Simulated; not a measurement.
# Nb3GaSe2: what a guessed cell relaxes into, part 3 of 3

The task: take a trial cell of Nb3GaSe2 to zero force and stress.

DFT PBE, scalar-relativistic, plane waves, PAW.

### 4 Final relaxation

The end of the coarse run is made exact in the group found at a tolerance of 0.06 Å and reduced to its primitive cell.

input.yaml reads:

```yaml
crystal:
  lattice:
    - [5.1368280977, 0.0, 0.0]
    - [0.0, 5.1368280977, 0.0]
    - [0.0, 0.0, 5.2969159701]
  atoms:
    - { symbol: Nb, position: [0.0, 0.5, 0.0] }
    - { symbol: Nb, position: [0.5, 0.0, 0.0] }
    - { symbol: Nb, position: [0.5, 0.5, 0.0] }
    - { symbol: Ga, position: [0.5, 0.5, 0.5] }
    - { symbol: Se, position: [0.0, 0.0, 0.0] }
    - { symbol: Se, position: [0.0, 0.0, 0.5] }
basis:
  ecutwfc: 420
kpoints:
  mp_grid: { grid: [8, 8, 8] }
hamiltonian:
  xc: pbe
scf:
  occupations: { method: gaussian, width: 0.1 }
output:
  forces: true
  stress: true
  eigenvalues: true
relax:
  adjacent_minimum: "off"
  f_tol: 0.01
  max_steps: 80
  cell: { stress_tol: 0.05 }
```

Started as:

```
dft run input.yaml --threads 1 --pin off --max-ram 2560MiB --backend cpu --events-out ev --progress --plain --runs-dir out
```

The log of the run:

```text
Warning: RAYON_NUM_THREADS=1 ignored (pool sized by the plan → 1); use --threads N
Engine: dft, x86_64-unknown-linux-gnu
Pseudopotentials: kind: paw
Pseudopotential: Nb, paw, valence charge 13, recommended cutoff 420 eV (normal), Nb.paw
Pseudopotential: Ga, paw, valence charge 13, recommended cutoff 420 eV (normal), Ga.paw
Pseudopotential: Se, paw, valence charge 16, recommended cutoff 420 eV (normal), Se.paw
Functional definition: PBE
  parameter kappa = 0.804
  parameter beta = 0.06672455060314922
  exchange = pbe_x(kappa = kappa, mu = beta*pi^2/3)
  correlation = pbe_c(beta = beta)
Crystal: 6 atoms, lattice volume = 139.770 Å³
Basis set: ecut = 420 eV, 2753 PW (Γ), exchange–correlation on 72×72×72 points (8 copies of the dense FFT grid, shifted against one another)
Bands: 51, of which v1, the nominal top of the filled ones, is band 42 counted from 1 (41 counted from 0)
Symmetry: 16 space group operations
Space group: P4/mmm (ITA 123), of the structure as read, at distance tolerance 5.2e-5 Å
k-points: 75 of 512
Non-local potential: Nb, projectors of the file, l = 0: 3, l = 1: 2, l = 2: 2, l = 3: 1
Non-local potential: Ga, projectors of the file, l = 0: 2, l = 1: 2, l = 2: 3, l = 3: 1
Non-local potential: Se, projectors of the file, l = 0: 2, l = 1: 2, l = 2: 3, l = 3: 1
PAW form: soft (Blöchl's): semilocal exchange-correlation on the pseudo side does not see the compensation charge
PAW one-centre angular grid: Nb, 590 points (default); XC on 64 Gauss nodes
PAW one-centre angular grid: Ga, 590 points (default); XC on 64 Gauss nodes
PAW one-centre angular grid: Se, 590 points (default); XC on 64 Gauss nodes
Initial density: superposition of atomic densities (neutral atoms: chi_scale 0, normalization atom), corrected by the library's trained network
Initial wavefunctions: pseudopotential atomic-orbital guess
Functional: x = pbe(κ = 0.804, μ = 0.2195149727645171), c = pbe(β = 0.06672455060314922)
SCF iter   1: F=—  HF=-28373.428169 eV  |F-HF|=—  |Δ(HF+E_count)|=         —  Δρ=7.87e-3  dr2=6.68e-2  ethr=1.77e-3  ⟨swp⟩=5.7  Hψ=14035  notcnv=0
preconditioner: auto → Kerker (q_TF=auto, 2.506 Å⁻¹)  [metal: Δε(μ)=0.007 eV  Ē_g=8.303 eV  σ=0.100 eV  W_gap=0.04  n_scr=32 (ndim 8)  ℏωp=19.9 eV  f_vac=0.009  D(μ)=6.78/eV (n_scr^D=64)]
SCF iter   2: F=—  HF=-28373.422758 eV  |F-HF|=—  |Δ(HF+E_count)|=   5.41e-3  Δρ=4.26e-3  dr2=2.05e-2  ethr=7.96e-5  ⟨swp⟩=1.3  Hψ=4472  notcnv=0
SCF iter   3: F=—  HF=-28373.421169 eV  |F-HF|=—  |Δ(HF+E_count)|=   1.59e-3  Δρ=6.16e-4  dr2=8.39e-4  ethr=2.44e-5  ⟨swp⟩=2.3  Hψ=5317  notcnv=0
SCF iter   4: F=—  HF=-28373.421078 eV  |F-HF|=—  |Δ(HF+E_count)|=   9.17e-5  Δρ=2.56e-4  dr2=1.23e-4  ethr=9.99e-7  ⟨swp⟩=2.0  Hψ=6501  notcnv=0
SCF iter   5: F=—  HF=-28373.421065 eV  |F-HF|=—  |Δ(HF+E_count)|=   1.25e-5  Δρ=1.09e-4  dr2=2.15e-5  ethr=1.47e-7  ⟨swp⟩=2.0  Hψ=6525  notcnv=0
SCF iter   6: F=—  HF=-28373.421018 eV  |F-HF|=—  |Δ(HF+E_count)|=   4.74e-5  Δρ=6.09e-5  dr2=6.32e-6  ethr=2.56e-8  ⟨swp⟩=2.0  Hψ=5081  notcnv=0
SCF iter   7: F=—  HF=-28373.421017 eV  |F-HF|=—  |Δ(HF+E_count)|=   1.27e-6  Δρ=2.36e-5  dr2=1.44e-6  ethr=7.52e-9  ⟨swp⟩=2.0  Hψ=5208  notcnv=0
SCF iter   8: F=—  HF=-28373.421017 eV  |F-HF|=—  |Δ(HF+E_count)|=   4.00e-7  Δρ=7.46e-6  dr2=1.53e-7  ethr=1.72e-9  ⟨swp⟩=2.0  Hψ=4911  notcnv=0
SCF iter   9: F=-28373.421017 eV  HF=-28373.421017 eV  |F-HF|=2.22e-9  |Δ(HF+E_count)|=   4.33e-8  Δρ=2.21e-6  dr2=1.02e-8  ethr=1.19e-10  ⟨swp⟩=8.0  Hψ=13735  notcnv=0
SCF 1 converged in 9 iterations: F = -28373.421017 eV  dr2 = 1.02e-8
relax step   1: F+E_penalty+E_count = -28373.42101701 eV  Δ(F+E_penalty+E_count) = +0.000e0 eV  max|allowed force component| = 4.319e-29 eV/Å  Δτ_max = 0.0000 Å  P = +1.097 GPa  Ω = 139.770 Å³  (9 SCF iters, dr2 threshold 1.00e-7 eV, accepted)
Crystal: 6 atoms, lattice volume = 142.840 Å³
Basis set: ecut = 420 eV, 2825 PW (Γ), exchange–correlation on 72×72×72 points (8 copies of the dense FFT grid, shifted against one another)
Initial density: handed on by an earlier stage of this run
Initial wavefunctions: those handed on with the density
iter 1 solved again at ethr=1.23e-4 eV; its pass at ethr=3.10e-3 eV (dr2=1.04e-1 eV) is discarded
SCF iter   1: F=—  HF=-28373.445587 eV  |F-HF|=—  |Δ(HF+E_count)|=         —  Δρ=4.16e-3  dr2=1.03e-1  ethr=1.23e-4  ⟨swp⟩=1.1  Hψ=17078  notcnv=0
preconditioner: auto → LDOS  [metal: Δε(μ)=0.009 eV  Ē_g=8.241 eV  σ=0.100 eV  W_gap=0.05  n_scr=32 (ndim 8)  ℏωp=19.7 eV  f_vac=0.011  D(μ)=7.42/eV (n_scr^D=80)  β→1.0]
SCF iter   2: F=—  HF=-28373.432811 eV  |F-HF|=—  |Δ(HF+E_count)|=   1.28e-2  Δρ=1.27e-3  dr2=1.87e-3  ethr=1.23e-4  ⟨swp⟩=2.0  Hψ=4251  notcnv=0
SCF iter   3: F=—  HF=-28373.432730 eV  |F-HF|=—  |Δ(HF+E_count)|=   8.10e-5  Δρ=7.35e-4  dr2=1.45e-3  ethr=2.22e-6  ⟨swp⟩=2.0  Hψ=6835  notcnv=0
SCF iter   4: F=—  HF=-28373.432538 eV  |F-HF|=—  |Δ(HF+E_count)|=   1.92e-4  Δρ=1.40e-4  dr2=4.19e-5  ethr=1.73e-6  ⟨swp⟩=2.0  Hψ=5215  notcnv=0
SCF iter   5: F=—  HF=-28373.432510 eV  |F-HF|=—  |Δ(HF+E_count)|=   2.80e-5  Δρ=9.91e-5  dr2=1.16e-5  ethr=4.99e-8  ⟨swp⟩=2.0  Hψ=5848  notcnv=0
SCF iter   6: F=-28373.432503 eV  HF=-28373.432503 eV  |F-HF|=1.51e-7  |Δ(HF+E_count)|=   7.80e-6  Δρ=1.84e-5  dr2=4.87e-7  ethr=7.14e-10  ⟨swp⟩=4.2  Hψ=16351  notcnv=0
SCF 2 converged in 6 iterations: F = -28373.432503 eV  dr2 = 4.87e-7
relax step   2: F+E_penalty+E_count = -28373.43250269 eV  Δ(F+E_penalty+E_count) = -1.149e-2 eV  max|allowed force component| = 1.045e-29 eV/Å  Δτ_max = 0.0000 Å  P = -0.459 GPa  Ω = 142.840 Å³  energy of the carried Pulay correction = -3.936e-4 eV  (6 SCF iters, dr2 threshold 6.00e-7 eV, accepted)
Crystal: 6 atoms, lattice volume = 142.167 Å³
Basis set: ecut = 420 eV, 2769 PW (Γ), exchange–correlation on 72×72×72 points (8 copies of the dense FFT grid, shifted against one another)
iter 1 solved again at ethr=5.34e-6 eV; its pass at ethr=3.10e-3 eV (dr2=4.49e-3 eV) is discarded
SCF iter   1: F=—  HF=-28373.434677 eV  |F-HF|=—  |Δ(HF+E_count)|=         —  Δρ=8.82e-4  dr2=4.55e-3  ethr=5.34e-6  ⟨swp⟩=2.6  Hψ=15363  notcnv=0
preconditioner: auto → LDOS  [metal: Δε(μ)=0.009 eV  Ē_g=8.243 eV  σ=0.100 eV  W_gap=0.05  n_scr=32 (ndim 8)  ℏωp=19.7 eV  f_vac=0.011  D(μ)=6.98/eV (n_scr^D=80)  β→1.0]
SCF iter   2: F=—  HF=-28373.434063 eV  |F-HF|=—  |Δ(HF+E_count)|=   6.14e-4  Δρ=2.29e-4  dr2=5.51e-5  ethr=5.34e-6  ⟨swp⟩=2.0  Hψ=4423  notcnv=0
SCF iter   3: F=—  HF=-28373.434027 eV  |F-HF|=—  |Δ(HF+E_count)|=   3.59e-5  Δρ=9.64e-5  dr2=3.12e-5  ethr=6.55e-8  ⟨swp⟩=2.0  Hψ=6988  notcnv=0
SCF iter   4: F=—  HF=-28373.434022 eV  |F-HF|=—  |Δ(HF+E_count)|=   4.44e-6  Δρ=3.94e-5  dr2=7.14e-6  ethr=3.71e-8  ⟨swp⟩=2.0  Hψ=6608  notcnv=0
SCF iter   5: F=-28373.434021 eV  HF=-28373.434021 eV  |F-HF|=3.20e-7  |Δ(HF+E_count)|=   1.13e-6  Δρ=1.10e-5  dr2=3.22e-7  ethr=7.14e-10  ⟨swp⟩=3.3  Hψ=15254  notcnv=0
the search or the solves at the SCF's close seem to have found levels that the self-consistency loop had missed (the run counts 1). By its estimate they hold under 1e-12 electrons; where the run keeps them, the occupations were computed again with them
SCF 3 converged in 5 iterations: F = -28373.434021 eV  dr2 = 3.22e-7
relax step   3: F+E_penalty+E_count = -28373.43402090 eV  Δ(F+E_penalty+E_count) = -1.518e-3 eV  max|allowed force component| = 1.282e-29 eV/Å  Δτ_max = 0.0000 Å  P = -0.036 GPa  Ω = 142.167 Å³  energy of the carried Pulay correction = -3.061e-4 eV  (5 SCF iters, dr2 threshold 6.00e-7 eV, accepted)
Crystal: 6 atoms, lattice volume = 142.130 Å³
iter 1 solved again at ethr=2.80e-8 eV; its pass at ethr=3.10e-3 eV (dr2=2.35e-5 eV) is discarded
SCF iter   1: F=—  HF=-28373.434077 eV  |F-HF|=—  |Δ(HF+E_count)|=         —  Δρ=7.22e-5  dr2=2.60e-5  ethr=2.80e-8  ⟨swp⟩=2.4  Hψ=15579  notcnv=0
preconditioner: auto → LDOS  [metal: Δε(μ)=0.015 eV  Ē_g=8.249 eV  σ=0.100 eV  W_gap=0.08  n_scr=32 (ndim 8)  ℏωp=19.7 eV  f_vac=0.011  D(μ)=6.98/eV (n_scr^D=80)  β→1.0]
SCF iter   2: F=—  HF=-28373.434044 eV  |F-HF|=—  |Δ(HF+E_count)|=   3.25e-5  Δρ=3.30e-5  dr2=1.29e-6  ethr=2.80e-8  ⟨swp⟩=2.0  Hψ=5259  notcnv=0
SCF iter   3: F=—  HF=-28373.434046 eV  |F-HF|=—  |Δ(HF+E_count)|=   2.28e-6  Δρ=2.03e-5  dr2=4.84e-7  ethr=1.54e-9  ⟨swp⟩=2.0  Hψ=6977  notcnv=0
SCF iter   4: F=—  HF=-28373.434046 eV  |F-HF|=—  |Δ(HF+E_count)|=   2.94e-7  Δρ=7.91e-6  dr2=1.53e-7  ethr=5.77e-10  ⟨swp⟩=2.0  Hψ=4881  notcnv=0
SCF iter   5: F=—  HF=-28373.434046 eV  |F-HF|=—  |Δ(HF+E_count)|=   3.10e-8  Δρ=2.25e-6  dr2=1.51e-8  ethr=1.82e-10  ⟨swp⟩=1.6  Hψ=3927  notcnv=0
SCF iter   6: F=-28373.434046 eV  HF=-28373.434046 eV  |F-HF|=1.53e-10  |Δ(HF+E_count)|=   1.86e-9  Δρ=3.87e-7  dr2=3.28e-10  ethr=1.35e-11  ⟨swp⟩=4.0  Hψ=11638  notcnv=0
SCF 4 converged in 6 iterations: F = -28373.434046 eV  dr2 = 3.28e-10
relax step   4: F+E_penalty+E_count = -28373.43404610 eV  Δ(F+E_penalty+E_count) = -2.520e-5 eV  max|allowed force component| = 1.373e-28 eV/Å  Δτ_max = 0.0000 Å  P = +0.000 GPa  Ω = 142.130 Å³  energy of the carried Pulay correction = -3.011e-4 eV  (6 SCF iters, dr2 threshold 1.14e-8 eV, accepted)
Initial wavefunctions: pseudopotential atomic-orbital guess (no wavefunctions were taken with the density)
iter 1 solved again at ethr=4.55e-8 eV; its pass at ethr=3.10e-3 eV (dr2=3.82e-5 eV) is discarded
SCF iter   1: F=—  HF=-28373.433133 eV  |F-HF|=—  |Δ(HF+E_count)|=         —  Δρ=2.85e-4  dr2=2.63e-6  ethr=4.55e-8  ⟨swp⟩=3.5  Hψ=23981  notcnv=0
preconditioner: auto → LDOS  [metal: Δε(μ)=0.015 eV  Ē_g=8.249 eV  σ=0.100 eV  W_gap=0.08  n_scr=32 (ndim 8)  ℏωp=19.7 eV  f_vac=0.011  D(μ)=6.97/eV (n_scr^D=80)  β→1.0]
SCF iter   2: F=—  HF=-28373.434343 eV  |F-HF|=—  |Δ(HF+E_count)|=   1.21e-3  Δρ=9.02e-6  dr2=1.55e-7  ethr=3.13e-9  ⟨swp⟩=2.0  Hψ=5272  notcnv=0
SCF iter   3: F=—  HF=-28373.434343 eV  |F-HF|=—  |Δ(HF+E_count)|=   3.74e-9  Δρ=8.33e-6  dr2=7.13e-8  ethr=1.85e-10  ⟨swp⟩=2.0  Hψ=6751  notcnv=0
SCF iter   4: F=—  HF=-28373.434343 eV  |F-HF|=—  |Δ(HF+E_count)|=   5.43e-8  Δρ=1.58e-6  dr2=3.71e-9  ethr=8.49e-11  ⟨swp⟩=2.0  Hψ=5100  notcnv=0
SCF iter   5: F=—  HF=-28373.434343 eV  |F-HF|=—  |Δ(HF+E_count)|=  1.38e-10  Δρ=7.14e-7  dr2=9.53e-10  ethr=4.41e-12  ⟨swp⟩=2.0  Hψ=6722  notcnv=0
SCF iter   6: F=—  HF=-28373.434343 eV  |F-HF|=—  |Δ(HF+E_count)|=  4.58e-10  Δρ=1.64e-7  dr2=8.28e-11  ethr=1.13e-12  ⟨swp⟩=2.0  Hψ=6723  notcnv=0
SCF iter   7: F=-28373.434343 eV  HF=-28373.434343 eV  |F-HF|=7.28e-12  |Δ(HF+E_count)|=  3.64e-11  Δρ=4.47e-8  dr2=3.49e-12  ethr=1.00e-12  ⟨swp⟩=4.0  Hψ=12923  notcnv=0
SCF 5 converged in 7 iterations: F = -28373.434343 eV  dr2 = 3.49e-12
relax step   5: F+E_penalty+E_count = -28373.43434280 eV  Δ(F+E_penalty+E_count) = -2.967e-4 eV  max|allowed force component| = 6.847e-29 eV/Å  Δτ_max = 0.0000 Å  P = -0.001 GPa  Ω = 142.130 Å³  stress off target by 1.58e-3 GPa  SCF on the basis re-selected at this cell (its energy is not comparable with the rows above)  (7 SCF iters)
basis re-selected at this cell: Δ(F+E_penalty+E_count) = -2.967e-4 eV, ΔP = -0.001 GPa vs the last step (what re-selecting the basis moved, of the pressure what is left beyond the Pulay correction that the steps carried, after the strain that the cell walked since its last selection, with what the two solves' SCF thresholds leave and, on support functions, any second-order correction that the steps lacked; it is no measure of the basis error at this ecutwfc). This SCF's stress stands 1.58e-3 GPa from its target on what of the cell is left free (relax.cell.stress_tol is 5.00e-2 GPa) and its largest allowed force component is 6.85e-29 eV/Å (relax.f_tol is 1.00e-2 eV/Å): within both
SCF converged after 7 iterations
Free energy (F): -28373.434343 eV
Harris-Foulkes:  -28373.434343 eV  (|F-HF|=7.28e-12)
Internal energy: -28373.399488 eV  (E = F + TS)
E sigma→0 (E₀):  -28373.416915 eV
Entropy (-TS):   -0.034855 eV (-5.809 meV/atom)
Fermi energy:    10.859063 eV
--- Per-component energies (eV) ---
  E_band       = -1222.710128
  E_kinetic    = 1533.595283
  E_local      = -10141.185596  (includes V_loc(G=0)·N_el)
  E_nonlocal   = -400.920395
  E_hartree    = 4483.391724
  E_xc         = -799.721615
  E_vxc        = -887.162409  (∫ρ·V_xc dr)
  E_paw        = -15030.937961  (= ΣΔE_a)
  E_vpaw       = -293.819206  (= ΣTr[D̂ρ^β])
  E_aug_tail   = -0.001276  (compensation charges beyond the density's cutoff)
  E_ewald      = -8017.619652
  E_smearing   = -0.034855  (= −TS)
  E_closure    = -0.000000  (closes the sum)
  Σ components = -28373.434343   (vs F -28373.434343, Δ=0.00e0)
--- Forces (eV/Å), atoms counted from 1 ---
  atom   1  Nb    -0.00000000     0.00000000     0.00000000
  atom   2  Nb    -0.00000000    -0.00000000    -0.00000000
  atom   3  Nb     0.00000000    -0.00000000    -0.00000000
  atom   4  Ga    -0.00000000    -0.00000000    -0.00000000
  atom   5  Se     0.00000000    -0.00000000     0.00000000
  atom   6  Se     0.00000000     0.00000000     0.00000000
  max |Σ_I F_I| component: 2.29e-28 eV/Å
--- Stress (GPa, compression-positive) ---
       -0.000144      -0.000000       0.000000
       -0.000000      -0.000144       0.000000
        0.000000       0.000000      -0.001584
  P = ⅓ Tr σ = -0.0006 GPa (-0.006 kbar)
--- Band table (eV; the first three rows and the last of 75) ---
  k-point 0: bands = ["-44.6052", "-44.5572", "-43.2604", "-38.2407", "-38.2019", "-38.2019", "-38.1271", "-38.1051", "-37.1751", "-37.1307", "-37.1307", "-37.0070", "-37.0065", "-21.2092", "-21.2092", "-20.7866", "-20.7866", "-20.7676", "-20.7256", "-19.3308", "-18.8634", "-18.8634", "-4.5382", "-3.7002", "-3.6956", "-3.6611", "-3.6313", "-3.6313", "-1.0609", "4.4720", "4.8702", "6.3608", "6.3608", "7.0595", "7.8738", "7.9840", "8.5830", "8.5830", "9.4418", "9.4418", "10.7481", "10.7481", "10.7661", "11.4592", "11.5016", "11.8047", "12.5559", "13.0989", "13.0989", "13.2468", "14.3764"]
  k-point 1: bands = ["-44.6052", "-44.5572", "-43.2604", "-38.2406", "-38.2019", "-38.2019", "-38.1271", "-38.1051", "-37.1752", "-37.1307", "-37.1307", "-37.0070", "-37.0065", "-21.2092", "-21.2092", "-20.7866", "-20.7866", "-20.7677", "-20.7257", "-19.3317", "-18.8634", "-18.8634", "-4.4924", "-3.7002", "-3.6956", "-3.6554", "-3.6305", "-3.6305", "-1.2282", "4.7857", "4.9811", "6.4009", "6.4009", "7.0617", "7.8490", "7.9844", "8.3634", "8.3634", "9.5102", "9.5102", "10.8156", "10.8261", "10.8420", "10.8420", "11.6157", "11.8391", "12.5560", "13.1984", "13.2636", "13.2636", "13.9074"]
  k-point 2: bands = ["-44.6052", "-44.5572", "-43.2603", "-38.2405", "-38.2019", "-38.2019", "-38.1271", "-38.1051", "-37.1753", "-37.1307", "-37.1307", "-37.0070", "-37.0065", "-21.2092", "-21.2092", "-20.7865", "-20.7865", "-20.7680", "-20.7258", "-19.3337", "-18.8634", "-18.8634", "-4.3689", "-3.7000", "-3.6955", "-3.6417", "-3.6286", "-3.6286", "-1.6093", "5.2209", "5.6866", "6.5163", "6.5163", "7.0669", "7.7559", "7.9620", "7.9620", "7.9855", "9.5031", "9.5031", "9.8582", "10.9711", "11.1128", "11.1128", "11.3450", "11.9638", "12.5562", "12.7415", "13.4989", "13.6928", "13.6928"]
  k-point 74: bands = ["-44.5635", "-44.5635", "-43.3059", "-38.2411", "-38.2019", "-38.2019", "-38.1298", "-38.1051", "-37.1756", "-37.1307", "-37.1307", "-37.0070", "-37.0065", "-20.8993", "-20.7375", "-20.7351", "-20.7351", "-20.5619", "-20.5106", "-19.6239", "-19.6239", "-19.3676", "-3.7018", "-3.6978", "-3.6267", "-3.6267", "-3.6206", "-3.4616", "-2.0984", "4.5406", "4.5406", "5.7338", "7.3295", "7.4869", "7.4869", "8.8893", "9.1444", "10.2031", "10.2031", "10.7582", "10.9942", "11.0078", "11.0078", "11.0932", "11.0932", "11.1859", "11.3827", "11.3912", "11.7397", "12.4278", "12.6347"]
--- Relaxed structure (4 steps of the walk, 4 accepted, 1 SCFs on fresh bases) ---
  F+E_penalty+E_count = -28373.43434280 eV   max|allowed force component| = 6.847e-29 eV/Å   (the final SCF, on the basis selected at the relaxed cell)
  cell:  # Å, volume = 142.1301 Å³
    - [5.143324624291865, -1.7871832209203693e-34, 0.0]
    - [-1.7871832209203693e-34, 5.143324624291865, 0.0]
    - [0.0, 0.0, 5.372767502245131]
  atoms:
    - { symbol: Nb, position: [-2.190729188876441e-36, 0.49999999999999994, 0.0] }
    - { symbol: Nb, position: [0.49999999999999994, 7.933002633814271e-38, 0.0] }
    - { symbol: Nb, position: [0.49999999999999994, 0.49999999999999994, 0.0] }
    - { symbol: Ga, position: [0.49999999999999994, 0.49999999999999994, 0.5] }
    - { symbol: Se, position: [1.1777457756355238e-36, -6.712540690150655e-38, 0.0] }
    - { symbol: Se, position: [1.0312903423958732e-36, 6.102309718318776e-39, 0.5] }
```

Wall time 5.3 min (1 thread of AMD EPYC (Zen 3), shared host); peak memory 0.7 GiB.

Step by step:

```
step  energy from step 1 (eV/cell)  largest force component (eV/Å)  pressure (GPa)  volume (Å³)
   1                        0.0000                          0.0000            1.10       139.77
   2                       -0.0115                          0.0000           -0.46       142.84
   3                       -0.0130                          0.0000           -0.04       142.17
   4                       -0.0130                          0.0000            0.00       142.13
   5                       -0.0133                          0.0000            0.00       142.13
```

Step 1 is the start. Step 5 repeats the geometry before it on a plane-wave basis chosen anew for that cell, so its energy need not be comparable with the rows above.

|  | before | after | change |
| --- | --- | --- | --- |
| a (Å) | 5.137 | 5.143 | +0.1 % |
| b (Å) | 5.137 | 5.143 | +0.1 % |
| c (Å) | 5.297 | 5.373 | +1.4 % |
| volume (Å³/atom) | 23.29 | 23.69 | +1.7 % |
| shortest distance (Å) | 2.568 | 2.572 | +0.1 % |
| space group (0.01 Å) | P4/mmm | P4/mmm | same |

The run keeps the 16 symmetry operations of the start, so it could not have lowered the symmetry.

### 5 Results

This closing draws on all 3 parts.

| quantity | value |
| --- | --- |
| symmetry at the end (tolerance 0.05 Å) | space group P4/mmm (No. 123) |
| conventional cell | a = 5.143 Å, b = 5.143 Å, c = 5.373 Å, α = 90.00°, β = 90.00°, γ = 90.00° |
| volume | 23.69 Å³/atom |
| energy over the elements | +0.77 eV/atom |
| gap on the mesh | none (metal) |

The space group P4/mmm (No. 123) is kept, at nearly the size of the first guess. With a positive formation energy it can't be a ground state. No finished test with a distortion of lower symmetry is shown, so the end may be a saddle point. Other magnetic orders were not searched.
